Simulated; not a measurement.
# Si64C defect cell: relaxing the atoms and nudged elastic band, part 2 of 3

Aim: for Si64C defect cell, 3 runs in a chain (relaxing the atoms and nudged elastic band).

DFT PBE, scalar-relativistic, plane waves, PAW.

## Step 4: Nudged elastic band

It takes the final geometry of step 2.

input.yaml

```yaml
crystal:
  lattice:
    - [10.862, 0.0, 0.0]
    - [0.0, 10.862, 0.0]
    - [0.0, 0.0, 10.862]
  atoms:
    - { symbol: Si, position: [0.0, 0.0, -0.0002215329] }
    - { symbol: Si, position: [0.0, 0.0, 0.5017246321] }
    - { symbol: Si, position: [0.0, 0.5, -0.0001434035] }
    - { symbol: Si, position: [0.0, 0.5, 0.4987632007] }
    - { symbol: Si, position: [0.5, 0.0, -0.0001434035] }
    - { symbol: Si, position: [0.5, 0.0, 0.4987632007] }
    - { symbol: Si, position: [0.5, 0.5, -0.0031529184] }
    - { symbol: Si, position: [0.5, 0.5, 0.4393800083] }
    - { symbol: Si, position: [0.0021377217, 0.2496586903, 0.2527449167] }
    - { symbol: Si, position: [-8.03426e-05, 0.2499744317, 0.7479338927] }
    - { symbol: Si, position: [-0.0021377217, 0.7503413097, 0.2527449167] }
    - { symbol: Si, position: [8.03426e-05, 0.7500255683, 0.7479338927] }
    - { symbol: Si, position: [0.4979087186, 0.2444862083, 0.24029719] }
    - { symbol: Si, position: [0.501571619, 0.2445398361, 0.7560976535] }
    - { symbol: Si, position: [0.5020912814, 0.7555137917, 0.24029719] }
    - { symbol: Si, position: [0.498428381, 0.7554601639, 0.7560976535] }
    - { symbol: Si, position: [0.2496586903, 0.0021377217, 0.2527449167] }
    - { symbol: Si, position: [0.2499744317, -8.03426e-05, 0.7479338927] }
    - { symbol: Si, position: [0.2444862083, 0.4979087186, 0.24029719] }
    - { symbol: Si, position: [0.2445398361, 0.501571619, 0.7560976535] }
    - { symbol: Si, position: [0.7503413097, -0.0021377217, 0.2527449167] }
    - { symbol: Si, position: [0.7500255683, 8.03426e-05, 0.7479338927] }
    - { symbol: Si, position: [0.7555137917, 0.5020912814, 0.24029719] }
    - { symbol: Si, position: [0.7554601639, 0.498428381, 0.7560976535] }
    - { symbol: Si, position: [0.2481641032, 0.2481641032, -0.0017407474] }
    - { symbol: Si, position: [0.2626114632, 0.2626114632, 0.5042848222] }
    - { symbol: Si, position: [0.247427485, 0.752572515, 0.0013475944] }
    - { symbol: Si, position: [0.2516626171, 0.7483373829, 0.4999480051] }
    - { symbol: Si, position: [0.752572515, 0.247427485, 0.0013475944] }
    - { symbol: Si, position: [0.7483373829, 0.2516626171, 0.4999480051] }
    - { symbol: Si, position: [0.7518358968, 0.7518358968, -0.0017407474] }
    - { symbol: Si, position: [0.7373885368, 0.7373885368, 0.5042848222] }
    - { symbol: Si, position: [0.1246823658, 0.1246823658, 0.1257675539] }
    - { symbol: Si, position: [0.1302054195, 0.1302054195, 0.6230834596] }
    - { symbol: Si, position: [0.1202706206, 0.6271229934, 0.1234267001] }
    - { symbol: Si, position: [0.1253236898, 0.62387651, 0.6240362532] }
    - { symbol: Si, position: [0.6271229934, 0.1202706206, 0.1234267001] }
    - { symbol: Si, position: [0.62387651, 0.1253236898, 0.6240362532] }
    - { symbol: Si, position: [0.6255955574, 0.6255955574, 0.119583514] }
    - { symbol: Si, position: [0.6134718404, 0.6134718404, 0.6458704638] }
    - { symbol: Si, position: [0.1283764626, 0.3760956769, 0.3761801074] }
    - { symbol: Si, position: [0.1216379262, 0.3740148179, 0.8762735307] }
    - { symbol: Si, position: [0.1251360098, 0.8748639902, 0.3766486464] }
    - { symbol: Si, position: [0.1240477841, 0.8759522159, 0.8729048197] }
    - { symbol: Si, position: [0.6354235545, 0.3645764455, 0.3526707562] }
    - { symbol: Si, position: [0.627880448, 0.372119552, 0.8773884529] }
    - { symbol: Si, position: [0.6239043231, 0.8716235374, 0.3761801074] }
    - { symbol: Si, position: [0.6259851821, 0.8783620738, 0.8762735307] }
    - { symbol: Si, position: [0.3760956769, 0.1283764626, 0.3761801074] }
    - { symbol: Si, position: [0.3740148179, 0.1216379262, 0.8762735307] }
    - { symbol: Si, position: [0.3645764455, 0.6354235545, 0.3526707562] }
    - { symbol: Si, position: [0.372119552, 0.627880448, 0.8773884529] }
    - { symbol: Si, position: [0.8748639902, 0.1251360098, 0.3766486464] }
    - { symbol: Si, position: [0.8759522159, 0.1240477841, 0.8729048197] }
    - { symbol: Si, position: [0.8716235374, 0.6239043231, 0.3761801074] }
    - { symbol: Si, position: [0.8783620738, 0.6259851821, 0.8762735307] }
    - { symbol: Si, position: [0.3744044426, 0.3744044426, 0.119583514] }
    - { symbol: Si, position: [0.3865281596, 0.3865281596, 0.6458704638] }
    - { symbol: Si, position: [0.3728770066, 0.8797293794, 0.1234267001] }
    - { symbol: Si, position: [0.37612349, 0.8746763102, 0.6240362532] }
    - { symbol: Si, position: [0.8797293794, 0.3728770066, 0.1234267001] }
    - { symbol: Si, position: [0.8746763102, 0.37612349, 0.6240362532] }
    - { symbol: Si, position: [0.8753176342, 0.8753176342, 0.1257675539] }
    - { symbol: Si, position: [0.8697945805, 0.8697945805, 0.6230834596] }
    - { symbol: C, position: [0.5, 0.5, 0.5999673674] }
scf:
  occupations: { method: fixed }
output:
  forces: true
  stress: false
kpoints:
  mp_grid: { grid: [2, 2, 2], shift: [0.5, 0.5, 0.5] }
hamiltonian:
  xc: pbe
neb:
  images: 5
  f_tol: 0.06
  max_iterations: 70
  final_atoms:
    - { symbol: Si, position: [0.0003176178, 0.0003176178, -0.0007676358] }
    - { symbol: Si, position: [-0.0052054391, -0.0052054391, 0.5019164691] }
    - { symbol: Si, position: [0.0047293614, 0.4978770196, 0.0015733286] }
    - { symbol: Si, position: [-0.0003237249, 0.5011235344, 0.5009638041] }
    - { symbol: Si, position: [0.4978770196, 0.0047293614, 0.0015733286] }
    - { symbol: Si, position: [0.5011235344, -0.0003237249, 0.5009638041] }
    - { symbol: Si, position: [0.499404455, 0.499404455, 0.0054164656] }
    - { symbol: Si, position: [0.5115282365, 0.5115282365, 0.4791295342] }
    - { symbol: Si, position: [0.0009521998, 0.2490478002, 0.2520951417] }
    - { symbol: Si, position: [-0.0001360011, 0.2501360011, 0.7483512867] }
    - { symbol: Si, position: [0.0033620747, 0.750985226, 0.2487264907] }
    - { symbol: Si, position: [-0.0033765187, 0.7489043283, 0.7488198288] }
    - { symbol: Si, position: [0.499014774, 0.2466379253, 0.2487264907] }
    - { symbol: Si, position: [0.5010956717, 0.2533765187, 0.7488198288] }
    - { symbol: Si, position: [0.4971196019, 0.7528803981, 0.2476116418] }
    - { symbol: Si, position: [0.4895764345, 0.7604235655, 0.7723292882] }
    - { symbol: Si, position: [0.2490478002, 0.0009521998, 0.2520951417] }
    - { symbol: Si, position: [0.2501360011, -0.0001360011, 0.7483512867] }
    - { symbol: Si, position: [0.2466379253, 0.499014774, 0.2487264907] }
    - { symbol: Si, position: [0.2533765187, 0.5010956717, 0.7488198288] }
    - { symbol: Si, position: [0.750985226, 0.0033620747, 0.2487264907] }
    - { symbol: Si, position: [0.7489043283, -0.0033765187, 0.7488198288] }
    - { symbol: Si, position: [0.7528803981, 0.4971196019, 0.2476116418] }
    - { symbol: Si, position: [0.7604235655, 0.4895764345, 0.7723292882] }
    - { symbol: Si, position: [0.2496823822, 0.2496823822, -0.0007676358] }
    - { symbol: Si, position: [0.2552054391, 0.2552054391, 0.5019164691] }
    - { symbol: Si, position: [0.2452706386, 0.7521229804, 0.0015733286] }
    - { symbol: Si, position: [0.2503237249, 0.7488764656, 0.5009638041] }
    - { symbol: Si, position: [0.7521229804, 0.2452706386, 0.0015733286] }
    - { symbol: Si, position: [0.7488764656, 0.2503237249, 0.5009638041] }
    - { symbol: Si, position: [0.750595545, 0.750595545, 0.0054164656] }
    - { symbol: Si, position: [0.7384717635, 0.7384717635, 0.4791295342] }
    - { symbol: Si, position: [0.125, 0.125, 0.1252214636] }
    - { symbol: Si, position: [0.125, 0.125, 0.6232752556] }
    - { symbol: Si, position: [0.125, 0.625, 0.1251434358] }
    - { symbol: Si, position: [0.125, 0.625, 0.6262368271] }
    - { symbol: Si, position: [0.625, 0.125, 0.1251434358] }
    - { symbol: Si, position: [0.625, 0.125, 0.6262368271] }
    - { symbol: Si, position: [0.625, 0.625, 0.1281529445] }
    - { symbol: Si, position: [0.625, 0.625, 0.6856201509] }
    - { symbol: Si, position: [0.1249195886, 0.3749744492, 0.3770660859] }
    - { symbol: Si, position: [0.1271377189, 0.3746587463, 0.8722550468] }
    - { symbol: Si, position: [0.1250804114, 0.8750255508, 0.3770660859] }
    - { symbol: Si, position: [0.1228622811, 0.8753412537, 0.8722550468] }
    - { symbol: Si, position: [0.6265715669, 0.3695398258, 0.368902405] }
    - { symbol: Si, position: [0.622908736, 0.3694862342, 0.8847027886] }
    - { symbol: Si, position: [0.6234284331, 0.8804601742, 0.368902405] }
    - { symbol: Si, position: [0.627091264, 0.8805137658, 0.8847027886] }
    - { symbol: Si, position: [0.3749744492, 0.1249195886, 0.3770660859] }
    - { symbol: Si, position: [0.3746587463, 0.1271377189, 0.8722550468] }
    - { symbol: Si, position: [0.3695398258, 0.6265715669, 0.368902405] }
    - { symbol: Si, position: [0.3694862342, 0.622908736, 0.8847027886] }
    - { symbol: Si, position: [0.8750255508, 0.1250804114, 0.3770660859] }
    - { symbol: Si, position: [0.8753412537, 0.1228622811, 0.8722550468] }
    - { symbol: Si, position: [0.8804601742, 0.6234284331, 0.368902405] }
    - { symbol: Si, position: [0.8805137658, 0.627091264, 0.8847027886] }
    - { symbol: Si, position: [0.3731640976, 0.3731640976, 0.1267407132] }
    - { symbol: Si, position: [0.3876114704, 0.3876114704, 0.6207150738] }
    - { symbol: Si, position: [0.3724275242, 0.8775724758, 0.1236524677] }
    - { symbol: Si, position: [0.3766626339, 0.8733373661, 0.62505201] }
    - { symbol: Si, position: [0.8775724758, 0.3724275242, 0.1236524677] }
    - { symbol: Si, position: [0.8733373661, 0.3766626339, 0.62505201] }
    - { symbol: Si, position: [0.8768359024, 0.8768359024, 0.1267407132] }
    - { symbol: Si, position: [0.8623885296, 0.8623885296, 0.6207150738] }
    - { symbol: C, position: [0.625, 0.625, 0.5250328229] }
```

Launch:

```
$ dft run input.yaml --threads 8 --pin off --max-ram 18432MiB --backend cpu --events-out ev --progress --plain --runs-dir out
```

The program printed:

```text
Warning: neb: disabling space-group detection — the band's intermediate images generally break the endpoint symmetry, so no spatial operation reduces the k-mesh or symmetrises the density, except that a semilocal band can use its path's symmetry ahead of convergence; time reversal is kept, so that k and −k are solved as one point where they differ and the mesh holds both, and exact exchange and, on two spinor components, a DFT+U term hold to it where the run has them: on two components no moment then forms, and a state that bears one, which a typed moment (crystal.atoms[].spin; refused beside efield: under a hybrid functional) reaches, can lie lower, under hf by electronvolts; crystal.symmetry.detect: false (a key that needs symmetry detection or time reversal refuses this as the deck is read) with time_reversal: false beside it drops time reversal too
Warning: RAYON_NUM_THREADS=8 ignored (pool sized by the plan → 8); use --threads N
Engine: dft, x86_64-unknown-linux-gnu
Pseudopotentials: kind: paw
Pseudopotential: Si, paw, valence charge 4, recommended cutoff 420 eV (normal), Si.paw
Pseudopotential: C, paw, valence charge 4, recommended cutoff 420 eV (normal), C.paw
Functional definition: PBE
  parameter kappa = 0.804
  parameter beta = 0.06672455060314922
  exchange = pbe_x(kappa = kappa, mu = beta*pi^2/3)
  correlation = pbe_c(beta = beta)
parallel-image band execution: 5 concurrent image workers
NEB image 0
Crystal: 65 atoms, lattice volume = 1281.532 Å³
Basis set: ecut = 420 eV, 25173 PW (Γ), exchange–correlation on 150×150×150 points (8 copies of the dense FFT grid, shifted against one another)
Bands: 195, of which v1, the nominal top of the filled ones, is band 130 counted from 1 (129 counted from 0)
Symmetry: 1 space group operations
k-points: 4 of 8 (time reversal used)
Non-local potential: Si, projectors of the file, l = 0: 2, l = 1: 2, l = 2: 2
Non-local potential: C, projectors of the file, l = 0: 2, l = 1: 2, l = 2: 1
PAW form: soft (Blöchl's): semilocal exchange-correlation on the pseudo side does not see the compensation charge
PAW one-centre angular grid: Si, 110 points (default); XC on 64 Gauss nodes
PAW one-centre angular grid: C, 110 points (default); XC on 64 Gauss nodes
Initial density: superposition of atomic densities (neutral atoms: chi_scale 0, normalization atom), corrected by the library's trained network
Initial wavefunctions: pseudopotential atomic-orbital guess
Functional: x = pbe(κ = 0.804, μ = 0.2195149727645171), c = pbe(β = 0.06672455060314922)
SCF iter   1: F=—  HF=-40938.880905 eV  |F-HF|=—  |Δ(HF+E_count)|=         —  Δρ=2.91e-3  dr2=2.00e-1  ethr=1.77e-3  ⟨swp⟩=5.0  Hψ=2712  notcnv=0  defer=248
preconditioner: auto → Resta (q_TF=auto, 2.091 Å⁻¹)  ε∞=5.4  [insulator: Δε(μ)=0.522 eV  Ē_g=7.946 eV  n_scr=202 (ndim 8)  ℏωp=16.7 eV  f_vac=0.000  ε∞_Penn≈5.4]
SCF iter   2: F=—  HF=-40938.851904 eV  |F-HF|=—  |Δ(HF+E_count)|=   2.90e-2  Δρ=1.29e-3  dr2=3.11e-2  ethr=7.70e-5  ⟨swp⟩=3.0  Hψ=1344  notcnv=0  defer=252
SCF iter   3: F=—  HF=-40938.848849 eV  |F-HF|=—  |Δ(HF+E_count)|=   3.06e-3  Δρ=6.06e-4  dr2=6.91e-3  ethr=1.20e-5  ⟨swp⟩=3.0  Hψ=1078  notcnv=0  defer=252
[... 2 lines left out ...]
SCF iter   6: F=—  HF=-40938.847977 eV  |F-HF|=—  |Δ(HF+E_count)|=   7.45e-4  Δρ=1.31e-5  dr2=4.84e-6  ethr=1.70e-8  ⟨swp⟩=2.0  Hψ=1300  notcnv=0  defer=236
SCF iter   7: F=—  HF=-40938.847979 eV  |F-HF|=—  |Δ(HF+E_count)|=   2.23e-6  Δρ=3.42e-6  dr2=2.41e-7  ethr=1.86e-9  ⟨swp⟩=2.0  Hψ=1064  notcnv=0  defer=236
SCF iter   8: F=-40938.847980 eV  HF=-40938.847980 eV  |F-HF|=3.97e-9  |Δ(HF+E_count)|=   1.89e-7  Δρ=8.49e-7  dr2=2.26e-8  ethr=3.85e-11  ⟨swp⟩=5.0  Hψ=2360  notcnv=0
SCF 1 converged in 8 iterations: F = -40938.847980 eV  dr2 = 2.26e-8
[... 97 lines left out ...]
  atom  40  Si     0.17664248     0.17664248     0.03457327
  atom  41  Si     0.03873958     0.07259430     0.04085543
  atom  42  Si     0.02662567     0.01564027    -0.03993612
  atom  43  Si     0.03815694    -0.05565200     0.03666866
  atom  44  Si    -0.00632277    -0.03930165     0.00460876
  atom  45  Si     0.14596964     0.05044498    -0.08917983
  atom  46  Si    -0.02130634     0.07147457    -0.02899622
  atom  47  Si    -0.07038832    -0.02014122     0.04055765
  atom  48  Si     0.02518736    -0.05155834    -0.06047383
  atom  49  Si     0.07259430     0.03873958     0.04085543
  atom  50  Si     0.01564027     0.02662567    -0.03993612
  atom  51  Si     0.05044498     0.14596964    -0.08917983
  atom  52  Si     0.07147457    -0.02130634    -0.02899622
  atom  53  Si    -0.05565200     0.03815694     0.03666866
  atom  54  Si    -0.03930165    -0.00632277     0.00460876
  atom  55  Si    -0.02014122    -0.07038832     0.04055765
  atom  56  Si    -0.05155834     0.02518736    -0.06047383
  atom  57  Si     0.03434189     0.03434189    -0.05106722
  atom  58  Si    -0.06209319    -0.06209319    -0.20960753
  atom  59  Si    -0.00922769     0.00142639     0.01158863
  atom  60  Si     0.05932466     0.03040969    -0.01090650
  atom  61  Si     0.00142639    -0.00922769     0.01158863
  atom  62  Si     0.03040969     0.05932466    -0.01090650
  atom  63  Si    -0.03326327    -0.03326327    -0.02773048
  atom  64  Si    -0.10481770    -0.10481770     0.06105446
  atom  65  C     -0.01932228    -0.01932228     0.92641201
  max |Σ_I F_I| component: 3.17e-5 eV/Å
--- Band table (eV) ---
[... 3 lines left out ...]
End of that report.
this run last wrote the band of iteration 3 to <dir>
Error: did not converge after 100 iterations: dr2 = 4.96e-3 (threshold 1.00e-7), under the density mixer `msr1`, which `scf.mixing.algorithm: auto` chose by the deck's other keys (type `scf.mixing.algorithm: msr1` to keep it); at k-index 0, counted from 0 in this SCF's own list of k-points, the highest band that the last eigensolve's fill by count filled, 6.953200 eV, and the lowest that it left empty, 6.953369 eV, lay 1.693e-4 eV apart, the closest at any k-point: where those lie closer than the levels still move from one iteration to the next, and no symmetry of the run holds them equal, such a fill need not settle, and opposed starting moments at zero total moment, or else a narrow smearing, may settle it (`scf.occupations.method`, Limitations, in the input reference); raise `scf.max_iter`, which need not help a stalled SCF, or adjust the mixing (`scf.mixing`) or, under a smearing, its width (`scf.occupations.width`, in either direction: another width is another result); this SCF holds its density and magnetisation to the symmetry operations that it keeps, and cannot end on a state that breaks one of them: if the state sought breaks one, re-run with `crystal.symmetry.detect: false`, without `crystal.symmetry.time_reversal: true`, on a non-collinear deck whose state breaks time reversal, with `crystal.symmetry.time_reversal: false` beside it (there exact exchange or a DFT+U term alone can polarise the run; a magnetic state wants starting moments), where the deck allows it (that run may end on another state, and need not converge either); this run sums exchange and correlation on more points than the dense box has (`basis.xc_grid`), where a deck that converges on the dense box may not converge: try another level (where the key is left out runs that use forces, runs that use the stress, dielectric runs by a finite field, finite-displacement phonons, runs of phonons.displacement_patterns under a GGA or a meta-GGA, phonons by method: dfpt, dielectric runs by the response, runs on support functions, runs on PAW files under a meta-GGA or a hybrid on one, runs at kind: all_electron or under a hybrid on a GGA, runs under a text's formulas of a gradient, and runs on PAW files that evaluate rPW86 or Becke's exchange or LYP's correlation can take a finer level, which can go by the root key accuracy; a number is taken as typed), or, where it is served, `1`, the dense box, on which forces and the stress change with where the atoms sit on the grid; a lower level also moves a field's Born charges, by the response (dielectric, § Limitations, in the input reference) or by a finite field; under a meta-GGA, try another mixer (`scf.mixing.algorithm: anderson` or `broyden`); mind that the stability of the state on which such a run converges can go unchecked at the default of `scf.lower_state_search`; see `basis.xc_grid`, Limitations — the other mixer that `auto` picks from is left to try (`scf.mixing.algorithm: broyden`); it can need more iterations, either can converge an SCF that the other leaves open, and the two can end on different states; the input reference at `scf.mixing.algorithm` says more, and from which start to try it
```

It took 5.9 min on 8 threads of Intel Xeon 6975P-C (Granite Rapids), shared host; peak memory 10 GiB.

(Continued in part 3 of 3.)
